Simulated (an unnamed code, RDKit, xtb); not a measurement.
**Isomers of C4H8BF3, a sample narrowed down**

A sample of isomers of C4H8BF3 is drawn. Aim: find which of them has the lowest free energy at 298.15 K, then its properties. The sample is small against all isomers, and the most stable one of this formula need not be in it.

The funnel: GFN2-xTB relaxations, single points with a density functional, relaxations at PBE-D3(BJ)/def2-SVP, harmonic vibrations (at GFN2-xTB), and a last energy at a higher level. All values are calculated.

**1. Drawing up candidates**

Isomers were taken from a list of plausible structures; this is a sample, not all of them. That gives 5 candidates.

| label | SMILES | spin |
| --- | --- | --- |
| c152 | B[C@H](CC)C(F)(F)F | singlet |
| c237 | CB[C@H](CF)C(F)F | singlet |
| c254 | CBCCC(F)(F)F | singlet |
| c400 | C[C@@H](F)[C@@H](C)B(F)F | singlet |
| c707 | C[C@H](CF)CB(F)F | singlet |

Candidates are built by distance geometry, with a force field where one applies, in up to four conformers (letters a to d).

**2. Cheap relaxation of all starts**

All 19 starts are relaxed the same way. One of them, c237a (taken from a list of plausible isomers, embedded by distance geometry and UFF), in full:

The input, start.xyz:

```xyz
16
c237a
C      0.079950     2.015907     1.738745
C     -0.056014    -0.297562     0.175593
C      0.789472    -1.591213     0.583276
C     -0.301574    -0.239374    -1.329355
B      0.712846     0.961154     0.678911
F      0.047502    -2.721685     0.206162
F     -1.062505     0.781358    -1.657733
F      0.864068    -0.159476    -2.053341
H     -0.005397     3.007144     1.311136
H     -0.943213     1.625438     2.044661
H      0.731190     2.046288     2.646016
H      1.805716     1.271662     0.253665
H     -1.027838    -0.366149     0.734399
H      1.726963    -1.587011     0.053928
H      0.954408    -1.594396     1.644256
H     -0.851381    -1.172920    -1.648450
```

The run is started by

```
$ xtb start.xyz --gfn 2 --opt
```

What it wrote, shortened:

```text
* xtb version 6.7.1
[...]
          :  # basis functions                  40          :
[...]
          :  # electrons                        48          :
[...]
          :  Hamiltonian                  GFN2-xTB          :
[...]
          :  net charge                          0          :
          :  unpaired electrons                  0          :
[...]
   *** convergence criteria satisfied after 11 iterations ***
[...]
   *** GEOMETRY OPTIMIZATION CONVERGED AFTER 33 ITERATIONS ***
[...]
   *** convergence criteria satisfied after 3 iterations ***
[...]
         ::                     SUMMARY                     ::
         :::::::::::::::::::::::::::::::::::::::::::::::::::::
         :: total energy             -28.068793522357 Eh    ::
         :: gradient norm              0.000333367827 Eh/a0 ::
         :: HOMO-LUMO gap              4.481278368161 eV    ::
         ::.................................................::
         :: SCC energy               -28.272651583952 Eh    ::
         :: -> isotropic ES            0.060741020461 Eh    ::
         :: -> anisotropic ES          0.000428546899 Eh    ::
         :: -> anisotropic XC         -0.011234385656 Eh    ::
         :: -> dispersion             -0.008960884424 Eh    ::
         :: repulsion energy           0.203858061595 Eh    ::
         :: add. restraining           0.000000000000 Eh    ::
         :: total charge              -0.000000000000 e     ::
         :::::::::::::::::::::::::::::::::::::::::::::::::::::
[...]
        24        2.0000           -0.4366097             -11.8808 (HOMO)
        25                         -0.2719257              -7.3995 (LUMO)
[...]
     #   Z          covCN         q      C6AA      α(0)
     1   6 C        3.675    -0.198    24.670     7.117
     2   6 C        3.772    -0.124    22.908     6.820
     3   6 C        3.612     0.100    19.406     6.359
     4   6 C        3.472     0.308    17.621     6.293
     5   5 B        2.739     0.261    17.496     7.004
     6   9 F        0.783    -0.261    11.882     4.072
     7   9 F        0.787    -0.231    11.559     4.016
     8   9 F        0.786    -0.236    11.611     4.025
     9   1 H        0.924     0.088     1.900     2.155
    10   1 H        0.925     0.055     2.258     2.350
    11   1 H        0.925     0.048     2.351     2.398
    12   1 H        0.939    -0.074     4.731     3.401
    13   1 H        0.924     0.072     2.065     2.247
    14   1 H        0.924     0.063     2.161     2.299
[...]
     #   Z sym  total        # sym  WBO       # sym  WBO       # sym  WBO
 ---------------------------------------------------------------------------
     1   6 C    3.982 --     5 B    1.098    11 H    0.979    10 H    0.968
                             9 H    0.921
     2   6 C    3.949 --     3 C    0.996     5 B    0.964     4 C    0.958
                            13 H    0.952
     3   6 C    3.900 --     2 C    0.996    15 H    0.972    14 H    0.971
                             6 F    0.931
     4   6 C    3.839 --     2 C    0.958    16 H    0.947     7 F    0.946
                             8 F    0.941
     5   5 B    3.198 --     1 C    1.098    12 H    0.976     2 C    0.964
     6   9 F    0.993 --     3 C    0.931
     7   9 F    1.039 --     4 C    0.946
     8   9 F    1.034 --     4 C    0.941
     9   1 H    0.992 --     1 C    0.921
[...]
molecular dipole:
                 x           y           z       tot (Debye)
 q only:        0.248       0.323       1.018
   full:        0.125       0.188       0.957       2.498
molecular quadrupole (traceless):
[...]
          | TOTAL ENERGY              -28.068793522357 Eh   |
          | GRADIENT NORM               0.000333367827 Eh/α |
          | HOMO-LUMO GAP               4.481278368161 eV   |
           -------------------------------------------------
[...]
```

**3. Distinct minima at GFN2-xTB**

19 of the 19 relaxations converged; 2 ended on a minimum already found. 17 distinct structures remain:

| label | start | SMILES after | spin | energy (kcal/mol) |
| --- | --- | --- | --- | --- |
| c707a | drawn | C[C@H](CF)CB(F)F | singlet | 0.0 |
| c707b | drawn | C[C@H](CF)CB(F)F | singlet | 0.7 |
| c707d | drawn | C[C@H](CF)CB(F)F | singlet | 0.8 |
| c400c | drawn | C[C@@H](F)[C@@H](C)B(F)F | singlet | 1.2 |
| c400a | drawn | C[C@@H](F)[C@@H](C)B(F)F | singlet | 1.2 |
| c400d | drawn | C[C@@H](F)[C@@H](C)B(F)F | singlet | 1.3 |
| c707c | drawn | C[C@H](CF)CB(F)F | singlet | 1.7 |
| c152c | drawn | B[C@H](CC)C(F)(F)F | singlet | 62.3 |
| c152a | drawn | B[C@H](CC)C(F)(F)F | singlet | 62.7 |
| c152b | drawn | B[C@H](CC)C(F)(F)F | singlet | 62.9 |
| c254a | drawn | CBCCC(F)(F)F | singlet | 62.9 |
| c254d | drawn | CBCCC(F)(F)F | singlet | 63.1 |
| c254c | drawn | CBCCC(F)(F)F | singlet | 63.4 |
| c237a | drawn | CB[C@H](CF)C(F)F | singlet | 70.1 |
| c237c | drawn | CB[C@H](CF)C(F)F | singlet | 70.9 |
| c237d | drawn | CB[C@H](CF)C(F)F | singlet | 72.4 |
| c237b | drawn | CB[C@H](CF)C(F)F | singlet | 72.9 |

**4. Screening with a density functional**

A choice of the minima (the low ones first, few conformers of a pattern, up to a cap) and the lowest that fell apart get a single point at r2SCAN-D4/def2-SVP on the tight-binding geometry, and one at HF/STO-3G for comparison. The lowest singlets are also tried as triplets at the same geometry (label ending in t). Within 30 kcal/mol but not screened, among others: c707d, c400d, c707c. The first, c707a:

The input, input.yaml:

```yaml
crystal:
  periodic: [false, false, false]
  atoms:
    - {symbol: C, position_ang: [1.061427, 1.141020, -0.513928]}
    - {symbol: C, position_ang: [0.106497, 0.069538, -1.031116]}
    - {symbol: C, position_ang: [-1.288318, 0.300443, -0.453992]}
    - {symbol: C, position_ang: [0.603608, -1.338940, -0.667641]}
    - {symbol: B, position_ang: [1.906286, -1.804707, -1.423680]}
    - {symbol: F, position_ang: [-2.189092, -0.582564, -1.001674]}
    - {symbol: F, position_ang: [2.379510, -1.218361, -2.504514]}
    - {symbol: F, position_ang: [2.614676, -2.846257, -1.035057]}
    - {symbol: H, position_ang: [2.051505, 0.990559, -0.935268]}
    - {symbol: H, position_ang: [0.715235, 2.132907, -0.793609]}
    - {symbol: H, position_ang: [1.136074, 1.094434, 0.570598]}
    - {symbol: H, position_ang: [0.037569, 0.144889, -2.120723]}
    - {symbol: H, position_ang: [-1.655665, 1.304960, -0.685880]}
    - {symbol: H, position_ang: [-1.307691, 0.135842, 0.628514]}
    - {symbol: H, position_ang: [0.747882, -1.407447, 0.413686]}
    - {symbol: H, position_ang: [-0.191951, -2.054079, -0.902666]}
basis:
  gaussian: {orbitals: def2-SVP}
magnetization: {spin_polarized: false, initial_magnetization: 0}
hamiltonian: {xc: r2scan, dispersion: d4}
scf: {lower_state_search: off}
```

The run is started by

```
$ dft run input.yaml --threads 4 --pin off --max-ram 7830MiB --events-out events.jsonl --progress --plain --runs-dir runs
```

What it wrote, shortened:

```text
Warning: RAYON_NUM_THREADS=4 ignored (pool sized by the plan → 4); use --threads N
Functional definition: r2SCAN
  name "r2SCAN"
[...]
1694 factors; their error is unknown
[...]
mean field -13092.62699650 eV, -481.1451676202 hartree, gradient 1.8e-6 eV, S^2 0.000000; 0 other end points of the search recorded, 0 dependent functions left out
reference -13092.62700711 eV, -481.1451680099 hartree; 32, 32 occupied and 120, 120 virtual orbitals, 1694 factors
Total energy: -13092.71517812 eV, -481.1484082348 hartree
Checks for a lower state left out: stability, starts, cluster_reference, orbital_swaps, neighbouring_geometries, increment
```

Run time: 1.3 s. Hardware: 4 threads of Intel Xeon Platinum 8375C at 2.90GHz (Ice Lake), shared host; peak memory 0.22 GiB.

Relative energies in kcal/mol, each column from its lowest structure that stays in one piece:

| label | SMILES | spin | GFN2-xTB | HF/STO-3G | r2SCAN-D4/def2-SVP |
| --- | --- | --- | --- | --- | --- |
| c400a | C[C@@H](F)[C@@H](C)B(F)F | singlet | 1.2 | 0.0 | 0.0 |
| c400c | C[C@@H](F)[C@@H](C)B(F)F | singlet | 1.2 | 0.0 | 0.0 |
| c707a | C[C@H](CF)CB(F)F | singlet | 0.0 | 1.3 | 2.4 |
| c707b | C[C@H](CF)CB(F)F | singlet | 0.7 | 1.7 | 2.5 |
| c400at | C[C@@H](F)[C@@H](C)B(F)F | triplet | – | – | 161.8 |
| c707at | C[C@H](CF)CB(F)F | triplet | – | – | 172.3 |

**5. Refinement at PBE-D3(BJ)/def2-SVP**

3 candidates are relaxed at PBE-D3(BJ)/def2-SVP (chosen among the lowest in one piece, one conformer a pattern, with other spins of them). The first, c400a:

The input, input.yaml:

```yaml
crystal:
  periodic: [false, false, false]
  atoms:
    - {symbol: C, position_ang: [-0.445512, -0.688158, -2.740507]}
    - {symbol: C, position_ang: [0.442823, -0.564471, -1.513270]}
    - {symbol: C, position_ang: [-0.050389, -1.376271, -0.296634]}
    - {symbol: C, position_ang: [1.072233, -1.498578, 0.742922]}
    - {symbol: B, position_ang: [-1.380101, -0.759419, 0.334771]}
    - {symbol: F, position_ang: [0.520753, 0.772094, -1.153969]}
    - {symbol: F, position_ang: [-2.525206, -0.710277, -0.314192]}
    - {symbol: F, position_ang: [-1.449549, -0.305814, 1.564687]}
    - {symbol: H, position_ang: [-0.431612, -1.710985, -3.104112]}
    - {symbol: H, position_ang: [-0.076052, -0.029606, -3.523094]}
    - {symbol: H, position_ang: [-1.466857, -0.406477, -2.503140]}
    - {symbol: H, position_ang: [1.474385, -0.853955, -1.755360]}
    - {symbol: H, position_ang: [-0.282971, -2.376506, -0.680310]}
    - {symbol: H, position_ang: [1.932577, -2.010901, 0.317972]}
    - {symbol: H, position_ang: [1.381235, -0.510523, 1.073707]}
    - {symbol: H, position_ang: [0.727403, -2.055846, 1.609627]}
basis:
  gaussian: {orbitals: def2-SVP}
hamiltonian: {xc: pbe, dispersion: d3bj}
scf: {lower_state_search: off}
relax: {f_tol: 0.006}
```

The run is started by

```
$ dft run input.yaml --threads 4 --pin off --max-ram 7830MiB --events-out events.jsonl --progress --plain --runs-dir runs
```

What it wrote, shortened:

```text
Warning: RAYON_NUM_THREADS=4 ignored (pool sized by the plan → 4); use --threads N
[...]
Functional definition: PBE
  name "PBE"
[...]
1694 factors; their error is unknown
[...]
mean field -13084.45063138 eV, -480.8446917441 hartree, gradient 9.6e-6 eV, S^2 0.000000; 0 other end points of the search recorded, 0 dependent functions left out
[...]
reference -13084.45066786 eV, -480.8446930848 hartree; 32, 32 occupied and 120, 120 virtual orbitals, 1694 factors
relax step   1: F+E_penalty+E_count = -13084.79475421 eV  Δ(F+E_penalty+E_count) = +0.000e0 eV  max|allowed force component| = 9.484e-1 eV/Å  Δτ_max = 0.0000 Å  (18 SCF iters, accepted)
[...]
relax step   4: F+E_penalty+E_count = -13084.91157703 eV  Δ(F+E_penalty+E_count) = -1.700e-2 eV  max|allowed force component| = 1.649e-1 eV/Å  Δτ_max = 0.0257 Å  (20 SCF iters, accepted)
[...]
Atom 7 at    -1.361860    -0.196425     1.538647 Å, force    -0.000901    -0.000610    -0.000723 eV/Å
Atom 8 at    -0.365491    -1.728234    -3.152393 Å, force     0.000035    -0.000736    -0.000203 eV/Å
Atom 9 at    -0.084785     0.004700    -3.528333 Å, force     0.000410     0.000092    -0.000536 eV/Å
Atom 10 at    -1.508904    -0.483347    -2.544057 Å, force    -0.000219     0.000237    -0.000099 eV/Å
Atom 11 at     1.465787    -0.783578    -1.729950 Å, force     0.000668     0.000025    -0.000333 eV/Å
Atom 12 at    -0.336436    -2.401935    -0.673379 Å, force     0.000755    -0.000008     0.000385 eV/Å
Atom 13 at     1.955453    -2.065574     0.327040 Å, force     0.000692    -0.000157    -0.000396 eV/Å
Atom 14 at     1.413874    -0.536997     1.088334 Å, force     0.000364     0.000181     0.000377 eV/Å
Atom 15 at     0.744662    -2.096482     1.647635 Å, force    -0.000301    -0.000259     0.000309 eV/Å
Dipole moment:     0.219526    -0.425943    -0.226136 e Å
Checks for a lower state left out: stability, starts, cluster_reference, orbital_swaps, neighbouring_geometries, increment
```

Wall time 13 s (4 threads of Intel Xeon Platinum 8375C at 2.90GHz (Ice Lake), shared host); peak memory 0.23 GiB.

Energy change by step (eV): 0.0000, -0.0998, -0.0946, -0.1168, -0.1186, -0.1191, -0.1195, -0.1196, -0.1197, -0.1197, -0.1197, -0.1198, -0.1198.

After the run. Bond lengths: C1–C2 1.518 Å, C2–C3 1.541 Å, C3–C4 1.535 Å, C3–B5 1.582 Å, C2–F6 1.415 Å, B5–F7 1.336 Å, B5–F8 1.332 Å, C1–H9 1.108 Å, C1–H10 1.107 Å, C1–H11 1.107 Å, C2–H12 1.115 Å, C3–H13 1.114 Å, C4–H14 1.110 Å, C4–H15 1.108 Å, C4–H16 1.108 Å. Some angles: C1–C2–C3 115.9°, C1–C2–F6 108.6°, C3–C2–F6 107.0°, C2–C3–C4 111.7°, C2–C3–B5 107.8°, C4–C3–B5 112.3°, C3–B5–F7 121.9°, C3–B5–F8 122.0°, F7–B5–F8 116.1°, C1–C2–H12 109.8°.

**6. After refinement**

| label | spin | r2SCAN-D4/def2-SVP (kcal/mol) | PBE-D3(BJ)/def2-SVP, relaxed (kcal/mol) | time | note |
| --- | --- | --- | --- | --- | --- |
| c400a | singlet | 0.0 | 0.0 | 13 s |  |
| c707a | singlet | 2.4 | 2.3 | 7.2 s |  |
| c400at | triplet | 161.8 | 97.5 | 2.1 min | fell apart ([CH3][CH][CH]([CH3])[F].[F][B][F] ‡) |

‡ marks the bonded skeleton alone, with all bonds drawn single: no Lewis structure was assigned that passes a check against the bond lengths.

c400a: Bond lengths: C1–C2 1.518 Å, C2–C3 1.541 Å, C3–C4 1.535 Å, C3–B5 1.582 Å, C2–F6 1.415 Å, B5–F7 1.336 Å, B5–F8 1.332 Å, C1–H9 1.108 Å, C1–H10 1.107 Å, C1–H11 1.107 Å, C2–H12 1.115 Å, C3–H13 1.114 Å, C4–H14 1.110 Å, C4–H15 1.108 Å, C4–H16 1.108 Å. Some angles: C1–C2–C3 115.9°, C1–C2–F6 108.6°, C3–C2–F6 107.0°, C2–C3–C4 111.7°, C2–C3–B5 107.8°, C4–C3–B5 112.3°, C3–B5–F7 121.9°, C3–B5–F8 122.0°, F7–B5–F8 116.1°, C1–C2–H12 109.8°.

c707a: Bond lengths: C1–C2 1.532 Å, C2–C3 1.526 Å, C2–C4 1.537 Å, C4–B5 1.566 Å, C3–F6 1.390 Å, B5–F7 1.337 Å, B5–F8 1.335 Å, C1–H9 1.108 Å, C1–H10 1.109 Å, C1–H11 1.111 Å, C2–H12 1.113 Å, C3–H13 1.113 Å, C3–H14 1.116 Å, C4–H15 1.113 Å, C4–H16 1.115 Å. Some angles: C1–C2–C3 110.2°, C1–C2–C4 112.3°, C3–C2–C4 110.8°, C2–C3–F6 110.8°, C2–C4–B5 116.1°, C4–B5–F7 122.3°, C4–B5–F8 121.9°, F7–B5–F8 115.9°, C1–C2–H12 108.4°, C3–C2–H12 106.9°.

c400at: Bond lengths: C1–C2 1.510 Å, C2–C3 1.476 Å, C3–C4 1.483 Å, C2–F6 1.504 Å, B5–F7 1.343 Å, B5–F8 1.339 Å, C1–H9 1.109 Å, C1–H10 1.107 Å, C1–H11 1.107 Å, C2–H12 1.112 Å, C3–H13 1.103 Å, C4–H14 1.109 Å, C4–H15 1.110 Å, C4–H16 1.117 Å. Some angles: C1–C2–C3 116.3°, C1–C2–F6 106.6°, C3–C2–F6 108.9°, C2–C3–C4 122.0°, F7–B5–F8 118.0°, C1–C2–H12 112.1°, C3–C2–H12 111.1°, F6–C2–H12 100.4°, C2–C1–H9 109.6°, C2–C1–H10 110.8°.

**7. Vibrations and thermal terms**

The lowest few in one piece go on as finalists (c400at drops out). In this search the thermal terms come from GFN2-xTB at its own nearest minimum. The first, c400a:

The input, start.xyz:

```xyz
16
c400a
C     -0.443259    -0.697947    -2.751267
C      0.399889    -0.554953    -1.497034
C     -0.045376    -1.398643    -0.287285
C      1.076797    -1.537194     0.751133
B     -1.344297    -0.727155     0.317520
F      0.372889     0.799318    -1.088139
F     -2.495782    -0.681247    -0.359376
F     -1.361860    -0.196425     1.538647
H     -0.365491    -1.728234    -3.152393
H     -0.084785     0.004700    -3.528333
H     -1.508904    -0.483347    -2.544057
H      1.465787    -0.783578    -1.729950
H     -0.336436    -2.401935    -0.673379
H      1.955453    -2.065574     0.327040
H      1.413874    -0.536997     1.088334
H      0.744662    -2.096482     1.647635
```

The run is started by

```
$ xtb start.xyz --gfn 2 --ohess tight
```

What it wrote, shortened:

```text
* xtb version 6.7.1
[...]
          :  # basis functions                  40          :
[...]
          :  # electrons                        48          :
[...]
          :  Hamiltonian                  GFN2-xTB          :
[...]
          :  net charge                          0          :
          :  unpaired electrons                  0          :
[...]
   *** convergence criteria satisfied after 12 iterations ***
[...]
   *** GEOMETRY OPTIMIZATION CONVERGED AFTER 14 ITERATIONS ***
[...]
   *** convergence criteria satisfied after 3 iterations ***
[...]
         ::                     SUMMARY                     ::
         :::::::::::::::::::::::::::::::::::::::::::::::::::::
         :: total energy             -28.178691593689 Eh    ::
         :: gradient norm              0.000104489030 Eh/a0 ::
         :: HOMO-LUMO gap              5.411824104548 eV    ::
         ::.................................................::
         :: SCC energy               -28.403638975916 Eh    ::
         :: -> isotropic ES            0.069398340433 Eh    ::
         :: -> anisotropic ES          0.000521799114 Eh    ::
         :: -> anisotropic XC         -0.002702259834 Eh    ::
         :: -> dispersion             -0.009253977238 Eh    ::
         :: repulsion energy           0.224947382227 Eh    ::
         :: add. restraining           0.000000000000 Eh    ::
         :: total charge              -0.000000000000 e     ::
         :::::::::::::::::::::::::::::::::::::::::::::::::::::
[...]
        24        2.0000           -0.4385535             -11.9336 (HOMO)
        25                         -0.2396727              -6.5218 (LUMO)
[...]
molecular dipole:
                 x           y           z       tot (Debye)
 q only:        0.500      -1.032      -0.499
   full:        0.496      -1.130      -0.536       3.420
molecular quadrupole (traceless):
[...]
          | TOTAL ENERGY              -28.178691593689 Eh   |
          | TOTAL ENTHALPY            -28.046844979294 Eh   |
          | TOTAL FREE ENERGY         -28.091915774524 Eh   |
          | GRADIENT NORM               0.000104475154 Eh/α |
[...]
```

**8. Thermal terms of the finalists**

As xtb prints them, at 298.15 K, with its own treatment of low modes:

| label | SMILES | spin | lowest mode (cm⁻¹) | zero-point (kcal/mol) | G − E (kcal/mol) |
| --- | --- | --- | --- | --- | --- |
| c400a | C[C@@H](F)[C@@H](C)B(F)F | singlet | 27 | 76.2 | 54.5 |
| c707a | C[C@H](CF)CB(F)F | singlet | 31 | 76.2 | 54.3 |

**9. Last filter: a higher level**

Each finalist gets a single point at CCSD(T)/def2-SVP + MP2/def2-TZVPP - MP2/def2-SVP.

c400a, CCSD(T)/def2-SVP:

The input, input.yaml:

```yaml
crystal:
  periodic: [false, false, false]
  atoms:
    - symbol: C
      position_ang: [-0.443259, -0.697947, -2.751267]
    - symbol: C
      position_ang: [0.399889, -0.554953, -1.497034]
    - symbol: C
      position_ang: [-0.045376, -1.398643, -0.287285]
    - symbol: C
      position_ang: [1.076797, -1.537194, 0.751133]
    - symbol: B
      position_ang: [-1.344297, -0.727155, 0.317520]
    - symbol: F
      position_ang: [0.372889, 0.799318, -1.088139]
    - symbol: F
      position_ang: [-2.495782, -0.681247, -0.359376]
    - symbol: F
      position_ang: [-1.361860, -0.196425, 1.538647]
    - symbol: H
      position_ang: [-0.365491, -1.728234, -3.152393]
    - symbol: H
      position_ang: [-0.084785, 0.004700, -3.528333]
    - symbol: H
      position_ang: [-1.508904, -0.483347, -2.544057]
    - symbol: H
      position_ang: [1.465787, -0.783578, -1.729950]
    - symbol: H
      position_ang: [-0.336436, -2.401935, -0.673379]
    - symbol: H
      position_ang: [1.955453, -2.065574, 0.327040]
    - symbol: H
      position_ang: [1.413874, -0.536997, 1.088334]
    - symbol: H
      position_ang: [0.744662, -2.096482, 1.647635]
basis:
  gaussian: {orbitals: def2-SVP}
total_charge: 0
correlation: {method: ccsd_t, frozen_orbitals: {C: 1, H: 0, F: 1, B: 1}}
```

The run is started by

```
$ dft run input.yaml --threads 4 --pin off --max-ram 7830MiB --events-out events.jsonl --progress --plain --runs-dir runs
```

What it wrote, shortened:

```text
Warning: RAYON_NUM_THREADS=4 ignored (pool sized by the plan → 4); use --threads N
Functional definition: HF
  name "HF"
[...]
1528 factors; integrals over basis functions are off by at most 1.2e-3 eV
[...]
mean field -13031.53252326 eV, -478.8999871400 hartree, gradient 2.2e-6 eV, S^2 0.000000; 0 other end points of the search recorded, 0 dependent functions left out
8 core orbitals not correlated: weight in the atoms' cores, before any rotation towards them, 1.000 or more for the frozen orbitals, at most 0.000 for the correlated occupied ones
reference -13031.53252326 eV, -478.8999871400 hartree; 24, 24 occupied and 120, 120 virtual orbitals, 1528 factors
second order -32.64159741 eV of doubles, -0.00000000 eV of singles
cycle   1  -33.38709462 eV  change   -7.5e-1 eV  update   1.2e-1
[...]
cycle   9  -34.30207511 eV  change    2.2e-7 eV  update   1.3e-5
perturbative correction -0.83641229 eV, -0.0307375849 hartree
Total energy: -13066.67101067 eV, -480.1913027343 hartree
```

Wall time 27 s (4 threads of Intel Xeon Platinum 8375C at 2.90GHz (Ice Lake), shared host); peak memory 1.7 GiB.

(Continued in part 2 of 2.)
